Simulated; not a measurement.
This script for the Python package of the program (0.2.0) starts 8 runs on CH6ClSbSi, SMILES [CH3][SbH][SiH2]Cl. What input does the engine get in each?

`ch6clsbsi_scan.py`:
```python
# -*- coding: utf-8 -*-
'''Stretching a bond of CH6ClSbSi, the rest held rigid.'''

import logging
import sys

import dft as az
import numpy as np

logging.basicConfig(stream=sys.stdout, format='%(name)s: %(message)s')
logger = logging.getLogger('calc')
logger.setLevel(logging.INFO)

GEOMETRY = '''
C    -1.43030    0.42210   -0.65690
Sb   -0.29910   -1.34660   -0.65550
Si    1.56360   -0.17920    0.52150
Cl    2.59420    1.17270   -0.78220
H    -1.03680    1.18230   -1.40420
H    -1.48950    0.93010    0.34520
H    -2.49020    0.22820   -0.97180
H    -0.97470   -1.85750    0.85580
H     1.06760    0.57210    1.73370
H     2.57830   -1.17540    1.01740
'''

molecule = az.Crystal.molecule()
for line in GEOMETRY.strip().splitlines():
    symbol, *xyz = line.split()
    molecule = molecule.atom(symbol, [float(v) for v in xyz])

symbols = [site.symbol for site in molecule.cartesian_sites]
start = np.array([site.position_ang for site in molecule.cartesian_sites])
axis = (start[8] - start[2]) / np.linalg.norm(start[8] - start[2])
moving = [8]
lengths, energies = [1.329, 1.389, 1.45, 1.51, 1.57, 1.631, 1.691, 1.782], []
for length in lengths:
    xyz = start.copy()
    xyz[moving] += (length - np.linalg.norm(start[8] - start[2])) * axis
    point = az.Crystal.molecule()
    for symbol, place in zip(symbols, xyz):
        point = point.atom(symbol, place.tolist())
    base = (
        point.calculation()
        .basis(gaussian='def2-SVP')
        .functional('b3lyp', dispersion='d4')
    )
    report = base.run().report
    energies.append(report['free_energy_ev'])
    logger.info(f'r = {length:6.3f} A  E = {energies[-1]:.5f} eV  <S^2> = {abs(report["mean_field"]["state"]["spin_squared"]):.3f}')

# quartic fit about the minimum
fit = np.polynomial.Polynomial.fit(lengths, np.array(energies) - min(energies), 4).convert()
roots = [r.real for r in fit.deriv().roots() if abs(r.imag) < 1e-9 and fit.deriv(2)(r.real) > 0]
r_e = min(roots, key=lambda r: abs(r - lengths[int(np.argmin(energies))]))
logger.info(f'minimum of the fit at {r_e:.4f} A, force constant {fit.deriv(2)(r_e):.2f} eV/A^2')
```

Run 1:
```yaml
crystal:
  periodic: [false, false, false]
  atoms:
    - { symbol: C, position_ang: [-1.4303, 0.4221, -0.6569] }
    - { symbol: Sb, position_ang: [-0.2991, -1.3466, -0.6555] }
    - { symbol: Si, position_ang: [1.5636, -0.1792, 0.5215] }
    - { symbol: Cl, position_ang: [2.5942, 1.1727, -0.7822] }
    - { symbol: H, position_ang: [-1.0368, 1.1823, -1.4042] }
    - { symbol: H, position_ang: [-1.4895, 0.9301, 0.3452] }
    - { symbol: H, position_ang: [-2.4902, 0.2282, -0.9718] }
    - { symbol: H, position_ang: [-0.9747, -1.8575, 0.8558] }
    - { symbol: H, position_ang: [1.1270348252493563, 0.4820730157059651, 1.5884441629692145] }
    - { symbol: H, position_ang: [2.5783, -1.1754, 1.0174] }
basis:
  gaussian:
    orbitals: def2-SVP
hamiltonian:
  xc: b3lyp
  dispersion: d4
```

Run 2, against run 1:
```diff
-    - { symbol: H, position_ang: [1.1270348252493563, 0.4820730157059651, 1.5884441629692145] }
+    - { symbol: H, position_ang: [1.1073253365472957, 0.5119273279274534, 1.6366131996721136] }
```

Run 3, against run 1:
```diff
-    - { symbol: H, position_ang: [1.1270348252493563, 0.4820730157059651, 1.5884441629692145] }
+    - { symbol: H, position_ang: [1.0872873563668672, 0.5422792120192998, 1.6855850536533943] }
```

Run 4, against run 1:
```diff
-    - { symbol: H, position_ang: [1.1270348252493563, 0.4820730157059651, 1.5884441629692145] }
+    - { symbol: H, position_ang: [1.0675778676648067, 0.5721335242407881, 1.7337540903562936] }
```

Run 5, against run 1:
```diff
-    - { symbol: H, position_ang: [1.1270348252493563, 0.4820730157059651, 1.5884441629692145] }
+    - { symbol: H, position_ang: [1.0478683789627459, 0.6019878364622764, 1.7819231270591926] }
```

Run 6, against run 1:
```diff
-    - { symbol: H, position_ang: [1.1270348252493563, 0.4820730157059651, 1.5884441629692145] }
+    - { symbol: H, position_ang: [1.0278303987823176, 0.6323397205541228, 1.8308949810404733] }
```

Run 7, against run 1:
```diff
-    - { symbol: H, position_ang: [1.1270348252493563, 0.4820730157059651, 1.5884441629692145] }
+    - { symbol: H, position_ang: [1.0081209100802568, 0.6621940327756111, 1.8790640177433724] }
```

Run 8, against run 1:
```diff
-    - { symbol: H, position_ang: [1.1270348252493563, 0.4820730157059651, 1.5884441629692145] }
+    - { symbol: H, position_ang: [0.9782281855487982, 0.7074730729782016, 1.9521203900761026] }
```

```console
$ python ch6clsbsi_scan.py
calc: r =  1.329 A  E = -28069.75067 eV  <S^2> = 0.000
calc: r =  1.389 A  E = -28069.94092 eV  <S^2> = 0.000
calc: r =  1.450 A  E = -28070.03322 eV  <S^2> = 0.000
calc: r =  1.510 A  E = -28070.04725 eV  <S^2> = 0.000
calc: r =  1.570 A  E = -28070.00338 eV  <S^2> = 0.000
calc: r =  1.631 A  E = -28069.91488 eV  <S^2> = 0.000
calc: r =  1.691 A  E = -28069.79816 eV  <S^2> = 0.000
calc: r =  1.782 A  E = -28069.59177 eV  <S^2> = 0.000
calc: minimum of the fit at 1.4922 A, force constant 17.60 eV/A^2
```

Reading the output:
- Total energies depend on the basis set; only differences at equal settings carry meaning.
- The rest of the molecule is held rigid at a force-field or estimated start geometry, and the basis set is modest; single-reference methods fail as a bond breaks.
- def2 sets replace the cores of elements past krypton by effective core potentials.
- b3lyp holds the VWN-RPA fit, as in Gaussian; the form of ORCA and Turbomole is b3lyp5.
- The orbitals are restricted, so S² is zero by construction.
- Wall time of the script: 24 s on 1 thread of AMD EPYC 9R14 (Zen 4), with other jobs on the host, peak memory 0.32 GiB.
